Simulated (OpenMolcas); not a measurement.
**Tm³⁺ among point charges: CASSCF and CASPT2 levels and susceptibility**

Aim: the splitting of the states of Tm³⁺ in the field of 8 point charges, its lowest levels with spin-orbit coupling and its magnetic susceptibility.

The numbers are computed with OpenMolcas 26.06 (state-averaged CASSCF and CASPT2, spin-orbit coupling by RASSI with atomic mean-field integrals), except any that are marked as measured or tabulated.

## Step 1: The atom as given

* Species: Tm³⁺ (thulium, Z = 69, 66 electrons)
* Basis: ANO-RCC-VTZP [8s7p5d3f2g1h], 104 functions
* Scalar Hamiltonian: DKH2, point nucleus
* Inactive shells: 1s 2s 2p 3s 3p 3d 4s 4p 4d 5s 5p
* Active space: 12 electrons in 7 orbitals (4f)
* Some configurations of this space: 4f¹²
* Orbitals: optimised for the highest spin of each parity, averaged over all roots

Outer shells as boxes (Hund's rule):

4f12
```
4f [↑↓][↑↓][↑↓][↑↓][↑↓][↑ ][↑ ]
```

The ion sits among 8 point charges of -1.5 e arranged as a cube (Oh), 2.81 Å from the ion.

Each step is its own input file, run in one work folder so that later steps find the files of earlier ones. Labels, J, g values, rates, χT and fits are worked out afterwards by a script from the matrices that RASSI stores. The input lists half of the charges; inversion (Group=XYZ) makes the rest.

## Step 2: One- and two-electron integrals

Contents of a.inp:

```
&GATEWAY
Coord
1

Tm 0.0 0.0 0.0
Basis=ANO-RCC-VTZP
Group=XYZ
NoMove
AngMom=0.0 0.0 0.0
AMFI
XField
4 Angstrom 0
1.622354 1.622354 1.622354 -1.500000
1.622354 1.622354 -1.622354 -1.500000
1.622354 -1.622354 1.622354 -1.500000
1.622354 -1.622354 -1.622354 -1.500000
&SEWARD
```

Launch:

```console
OMP_NUM_THREADS=1 MOLCAS_MEM=2252 MOLCAS_PROJECT=a pymolcas a.inp > a.log
```

Log:

```text
Basis set label: TM.ANO-RCC...8S7P5D3F2G1H.

      Electronic valence basis set:
      ------------------
      Associated Effective Charge  69.000000 au
      Associated Actual Charge     69.000000 au
      Nuclear Model: Point charge

      Shell  nPrim  nBasis  Cartesian Spherical Contaminant
         s      25       8        X
         p      22       7        X
         d      15       5                 X
         f      11       3                 X
         g       4       2                 X
         h       2       1                 X
                  Relativistic Douglas-Kroll-Hess integrals:
                    - DKH order of Hamiltonian: 2
                    - DKH order of Properties : 0
                  Atomic mean-field integrals
```

## Step 3: Reference wave functions, triplets of even parity, 21 roots

Contents of a.inp:

```
&RASSCF
FileOrb=start.orb
Symmetry=1
Spin=3
nActEl=12 0 0
Inactive=15 12
Ras2=0 7
CIRoot=21 21 1
SDav=21
CIMx=300
Iter=120 100
PrWF=0.3
OrbListing=Nothing
MaxOrb=0
>>> COPY $Project.JobIph JOB001
```

start.orb holds the contracted functions of the basis, ordered by shell, or the orbitals of the step before.

Log, cut to the lines that bear on the results:

```text
[...]
      Number of active orbitals                  7
[...]
      Spin quantum number                      1.0
[...]
      Active orbitals                            0   7
[...]
      Number of CSFs                            21
      Number of root(s) required                21
[...]
      Convergence after 19 iterations
[...]
      Natural orbitals and occupation numbers for root  1
      sym 2:   1.567857   1.567857   1.441257   2.000000   1.441257   1.990886   1.990886
      Natural orbitals and occupation numbers for root  2
      sym 2:   1.567640   1.567640   2.000000   1.990983   1.990983   1.441376   1.441376
      Natural orbitals and occupation numbers for root  3
      sym 2:   1.393528   1.642755   1.963718   1.963718   1.642755   1.393528   2.000000
::    RASSCF root number  1 Total energy: -13560.16925737
::    RASSCF root number  2 Total energy: -13560.16925737
::    RASSCF root number  3 Total energy: -13560.16925737
[...]
::    RASSCF root number 18 Total energy: -13560.13236050
::    RASSCF root number 19 Total energy: -13559.99853538
::    RASSCF root number 20 Total energy: -13559.99853538
::    RASSCF root number 21 Total energy: -13559.99853538
```

## Step 4: CASSCF: singlets of even parity, 28 roots

Contents of a.inp:

```
&RASSCF
FileOrb=start.orb
Symmetry=1
Spin=1
nActEl=12 0 0
Inactive=15 12
Ras2=0 7
CIRoot=28 28 1
SDav=28
CIMx=300
Iter=120 100
PrWF=0.3
OrbListing=Nothing
MaxOrb=0
CIOnly
>>> COPY $Project.JobIph JOB002
```

Launch:

```console
OMP_NUM_THREADS=1 MOLCAS_MEM=2252 MOLCAS_PROJECT=a pymolcas a.inp > a.log
```

Log, cut to the lines that bear on the results:

```text
[...]
      Number of active orbitals                  7
[...]
      Spin quantum number                      0.0
[...]
      Active orbitals                            0   7
[...]
      Number of CSFs                            28
      Number of root(s) required                28
[...]
      Natural orbitals and occupation numbers for root  1
      sym 2:   1.970438   0.899969   1.729572   1.729572   1.970438   1.970438   1.729572
      Natural orbitals and occupation numbers for root  2
      sym 2:   1.270960   2.000000   1.762369   1.966671   1.762369   1.270960   1.966671
      Natural orbitals and occupation numbers for root  3
      sym 2:   1.220578   1.971621   2.000000   1.220578   1.807801   1.971621   1.807801
::    RASSCF root number  1 Total energy: -13560.12798237
::    RASSCF root number  2 Total energy: -13560.12767736
::    RASSCF root number  3 Total energy: -13560.12767736
[...]
::    RASSCF root number 25 Total energy: -13560.01267426
::    RASSCF root number 26 Total energy: -13560.01264917
::    RASSCF root number 27 Total energy: -13560.01264917
::    RASSCF root number 28 Total energy: -13559.78893787
```

CIOnly: the orbitals of an earlier block are kept, and only the CI is solved.

## Step 5: RASSI: spin-orbit coupling between the states

Contents of a.inp:

```
&RASSI
NrOfJobIphs=2 21 27
1 2 3 4 5 6 7 8 9 10 11 12 13 14 15 16 17 18 19 20 21
1 2 3 4 5 6 7 8 9 10 11 12 13 14 15 16 17 18 19 20 21 22 23 24 25 26 27
IphNames
JOB001
JOB002
EJob
SpinOrbit
DIPRint=1.0
SOCoupling=1000.0
Subsets=2
Property=9
'ANGMOM' 1 'ANGMOM' 2 'ANGMOM' 3 'MLTPL  1' 1 'MLTPL  1' 2 'MLTPL  1' 3
'AMFI' 1 'AMFI' 2 'AMFI' 3
SOProperty=3
'ANGMOM' 1 'ANGMOM' 2 'ANGMOM' 3
```

Launch:

```console
OMP_NUM_THREADS=1 MOLCAS_MEM=2252 MOLCAS_PROJECT=a pymolcas a.inp > a.log
```

Log:

```text
SPIN-FREE ENERGIES:
  (Shifted by EMIN (a.u.) =     -13560.1692573741)

 SF State       Relative EMIN(au)   Rel lowest level(eV)    D:o, cm**(-1)      L_eff

     1             0.0000000000        0.0000000000              0.0000         5.0
     2             0.0000000000        0.0000000000              0.0000         5.0
     3             0.0000000000        0.0000000000              0.0000         5.0
     4             0.0000242776        0.0006606279              5.3283         5.0
     5             0.0000242776        0.0006606279              5.3283         5.0
     6             0.0000242776        0.0006606279              5.3283         5.0
     7             0.0004130637        0.0112400352             90.6570         5.0
     8             0.0004130637        0.0112400352             90.6570         5.0
     9             0.0004473614        0.0121733228             98.1845         5.0
    10             0.0004473614        0.0121733228             98.1845         5.0
    11             0.0004473614        0.0121733228             98.1845         5.0
    12             0.0366908559        0.9984090525           8052.7121         3.0
    13             0.0366908559        0.9984090525           8052.7121         3.0
    14             0.0366908559        0.9984090525           8052.7121         3.0
    15             0.0367529646        1.0000991155           8066.3434         3.0
    16             0.0367529646        1.0000991155           8066.3434         3.0
    17             0.0367529646        1.0000991155           8066.3434         3.0
    18             0.0368968716        1.0040150255           8097.9273         3.0
    22             0.0412750090        1.1231502111           9058.8174         4.0
    23             0.0415800122        1.1314497716           9125.7578         4.0
    24             0.0415800122        1.1314497716           9125.7578         4.0
    25             0.0415800122        1.1314497716           9125.7578         4.0
    26             0.0417979647        1.1373805609           9173.5929         4.0
    27             0.0417979647        1.1373805609           9173.5929         4.0
    28             0.0421776786        1.1477131044           9256.9305         4.0
    29             0.0421776786        1.1477131044           9256.9305         4.0
    30             0.0421776786        1.1477131044           9256.9305         4.0
    31             0.1288328965        3.5057217072          28275.5525         2.0
    32             0.1288328965        3.5057217072          28275.5525         2.0
    33             0.1288328965        3.5057217072          28275.5525         2.0
    34             0.1292540538        3.5171819815          28367.9858         2.0
    35             0.1292540538        3.5171819815          28367.9858         2.0
    36             0.1560385732        4.2460258848          34246.5083         6.0
    37             0.1561084746        4.2479279990          34261.8499         6.0
    38             0.1561084746        4.2479279990          34261.8499         6.0
    39             0.1561084746        4.2479279990          34261.8499         6.0
    40             0.1561854864        4.2500235956          34278.7520         6.0
    41             0.1561854864        4.2500235956          34278.7520         6.0
    42             0.1561854864        4.2500235956          34278.7520         6.0
    43             0.1565117919        4.2589028228          34350.3678         6.0
Eigenvalues of complex Hamiltonian:
   -----------------------------------
  (Shifted by EMIN (a.u.) =     -13560.1692573741)

 SO State       Relative EMIN(au)   Rel lowest level(eV)    D:o, cm**(-1)     J-value

     1            -0.0317245525        0.0000000000              0.0000         5.4
     2            -0.0317245525        0.0000000003              0.0000         4.1
     3            -0.0317187947        0.0001566780              1.2637         2.6
     4            -0.0317187947        0.0001566780              1.2637         5.5
     5            -0.0317187947        0.0001566775              1.2637         5.8
     6            -0.0317054905        0.0005187036              4.1836         4.8
     7            -0.0313974516        0.0089008694             71.7904         4.8
     8            -0.0313974516        0.0089008693             71.7904         5.1
     9            -0.0313974516        0.0089008695             71.7904         4.5
    10            -0.0313523505        0.0101281320             81.6889         4.8
    11            -0.0313523505        0.0101281321             81.6889         4.9
    12            -0.0313523505        0.0101281322             81.6889         4.8
    13            -0.0313000604        0.0115510181             93.1652         4.8
    14            -0.0007882491        0.8418197007           6789.7338         3.2
    15            -0.0006115280        0.8466285286           6828.5196         2.8
    16            -0.0006115280        0.8466285287           6828.5196         3.7
    17            -0.0006115280        0.8466285286           6828.5196         3.0
    18            -0.0004844618        0.8500861748           6856.4074         3.4
    19            -0.0004844618        0.8500861747           6856.4074         3.0
    20            -0.0002433945        0.8566459502           6909.3156         3.0
    21            -0.0002433945        0.8566459503           6909.3156         3.4
    22            -0.0002433945        0.8566459503           6909.3156         3.2
    23             0.0061672910        1.0310895887           8316.2984         3.5
    24             0.0061672910        1.0310895887           8316.2984         4.8
    25             0.0061672910        1.0310895892           8316.2984         3.5
    26             0.0062146073        1.0323771314           8326.6831         4.6
    27             0.0062146073        1.0323771315           8326.6831         3.7
    28             0.0062146073        1.0323771318           8326.6831         3.7
    29             0.0064394896        1.0384964913           8376.0391         3.6
    30             0.0064394896        1.0384964912           8376.0391         4.3
    31             0.0064704251        1.0393382875           8382.8286         4.0
    32             0.0064704251        1.0393382874           8382.8286         4.1
    33             0.0064704251        1.0393382877           8382.8286         3.9
    34             0.0290164211        1.6528460933          13331.1028         2.9
    35             0.0290164211        1.6528460932          13331.1028         3.5
    36             0.0290263212        1.6531154900          13333.2756         2.2
    37             0.0290263212        1.6531154897          13333.2756         3.8
    38             0.0290263212        1.6531154899          13333.2756         3.4
    39             0.0290427808        1.6535633793          13336.8881         3.2
    40             0.0291991699        1.6578189431          13371.2115         3.3
    41             0.0291991699        1.6578189430          13371.2115         3.1
Weights of the five most important spin-orbit-free states for each spin-orbit state.

 SO State  Total energy (au)           Spin-free states, spin, and weights
 -------------------------------------------------------------------------------------------------------
    1        -0.031725       1 1.0  0.3960    2 1.0  0.3686    6 1.0  0.1455    4 1.0  0.0448    5 1.0  0.0348
    2        -0.031725       3 1.0  0.5085    2 1.0  0.1437    1 1.0  0.1162    5 1.0  0.1153    4 1.0  0.1053
    3        -0.031719       3 1.0  0.2689    6 1.0  0.2267    1 1.0  0.1451    2 1.0  0.1256    4 1.0  0.1252
    4        -0.031719       3 1.0  0.2700    6 1.0  0.2152    2 1.0  0.1443    5 1.0  0.1319    1 1.0  0.1254
    5        -0.031719       2 1.0  0.2698    1 1.0  0.2692    4 1.0  0.2218    5 1.0  0.2200    6 1.0  0.0119
    6        -0.031705       6 1.0  0.3312    4 1.0  0.3312    5 1.0  0.3312   43 0.0  0.0063   17 1.0  0.0000
    7        -0.031397       7 1.0  0.2985    8 1.0  0.1812   10 1.0  0.1504    9 1.0  0.1081    4 1.0  0.0570
    8        -0.031397       7 1.0  0.3585    9 1.0  0.1477   11 1.0  0.1404    8 1.0  0.1211    6 1.0  0.0639
    9        -0.031397       8 1.0  0.4171   10 1.0  0.1378   11 1.0  0.1181    7 1.0  0.0625    4 1.0  0.0603
   10        -0.031352      10 1.0  0.2725    9 1.0  0.2713    8 1.0  0.2230    7 1.0  0.0773    6 1.0  0.0558
   11        -0.031352      11 1.0  0.2657    7 1.0  0.2558   10 1.0  0.2156    9 1.0  0.0776    5 1.0  0.0492
   12        -0.031352      11 1.0  0.2781    9 1.0  0.2099    8 1.0  0.1829    7 1.0  0.1174   10 1.0  0.0708
```

These steps took 11 s in all on 1 thread of Arm Neoverse V2, shared host.

Spin-free states, with their symmetry labels:

```
state  degeneracy  E (cm-1)  free-ion L (%)
  3T1           3         0         H (100)
  3T2           3         5         H (100)
   3E           2        91         H (100)
  3T1           3        98         H (100)
  3T1           3      8053         F (100)
  3T2           3      8066         F (100)
  3A2           1      8098         F (100)
  1A1           1      9059         G (100)
  1T1           3      9126         G (100)
   1E           2      9174         G (100)
  1T2           3      9257         G (100)
  1T2           3     28276         D (100)
   1E           2     28368         D (100)
  1A1           1     34247         I (100)
  1T1           3     34262         I (100)
  1T2           3     34279         I (100)
  1A2           1     34350         I (100)
  1T2           3     34366         I (100)
   1E           2     34372         I (100)
  3T1           3     37469         P (100)
```

With spin-orbit coupling:

```tsv
E (cm-1)	Degeneracy	Label	2S+1	J	abs mJ (%)
0.0	2	E	3	6.00	0 (44)
1.3	3	T2	3	6.00	1 (52)
4.2	1	A2	3	6.00	2 (69)
71.8	3	T2	3	6.00	5 (43)
81.7	3	T1	3	6.00	4 (33)
93.2	1	A1	3	6.00	4 (87)
6790	1	A1	3	4.00	0 (58)
6829	3	T1	3	4.00	1 (58)
6856	2	E	3	4.00	2 (50)
6909	3	T2	3	4.00	3 (58)
8316	3	T1	3	5.00	5 (35)
8327	3	T2	3	5.00	2 (33)
8376	2	E	3	5.00	2 (50)
8383	3	T1	3	5.00	3 (57)
13331	2	E	3	4.00	2 (50)
13333	3	T1	3	4.00	1 (58)
13337	1	A1	3	4.00	0 (58)
13371	3	T2	3	4.00	3 (58)
16364	3	T1	3	3.00	3 (42)
16371	1	A2	3	3.00	2 (100)
16372	3	T2	3	3.00	1 (42)
17732	3	T2	3	2.00	1 (67)
17746	2	E	3	2.00	2 (50)
21898	1	A1	1	4.00	0 (58)
```

Powder χT (cm³ K/mol): 5.76 at 2 K, 6.18 at 5 K, 6.32 at 10 K, 6.51 at 20 K, 6.88 at 50 K, 7.06 at 100 K, 7.10 at 150 K, 7.12 at 200 K, 7.13 at 250 K, 7.14 at 300 K.

Stevens parameters of the J = 6 multiplet, 93 cm⁻¹ wide (cm⁻¹): B40 = -6.789e-03, B44 = -3.395e-02, B60 = -9.275e-06, B64 = 1.947e-04.

Orbitals of the lowest block (energies include the constant potential of the surroundings):

```
shell     space  energy (hartree)  mean occupation  ⟨r²⟩ (bohr²)
   1s  inactive        -2189.0389            2.000      0.000516
   2s  inactive         -373.4717            2.000       0.00843
   2p  inactive         -330.4996            6.000       0.00688
   3s  inactive          -85.2315            2.000        0.0555
   3p  inactive          -71.8807            6.000        0.0558
   3d  inactive          -54.8892           10.000        0.0468
   4s  inactive          -16.9941            2.000         0.280
   4p  inactive          -12.4884            6.000         0.316
   4d  inactive           -6.2856           10.000         0.380
   4f      RAS2                             12.000         0.682
   5s  inactive           -1.2502            2.000          1.71
   5p  inactive           -0.0600            6.000          2.30
```

(Part 1 of 2 ends here.)
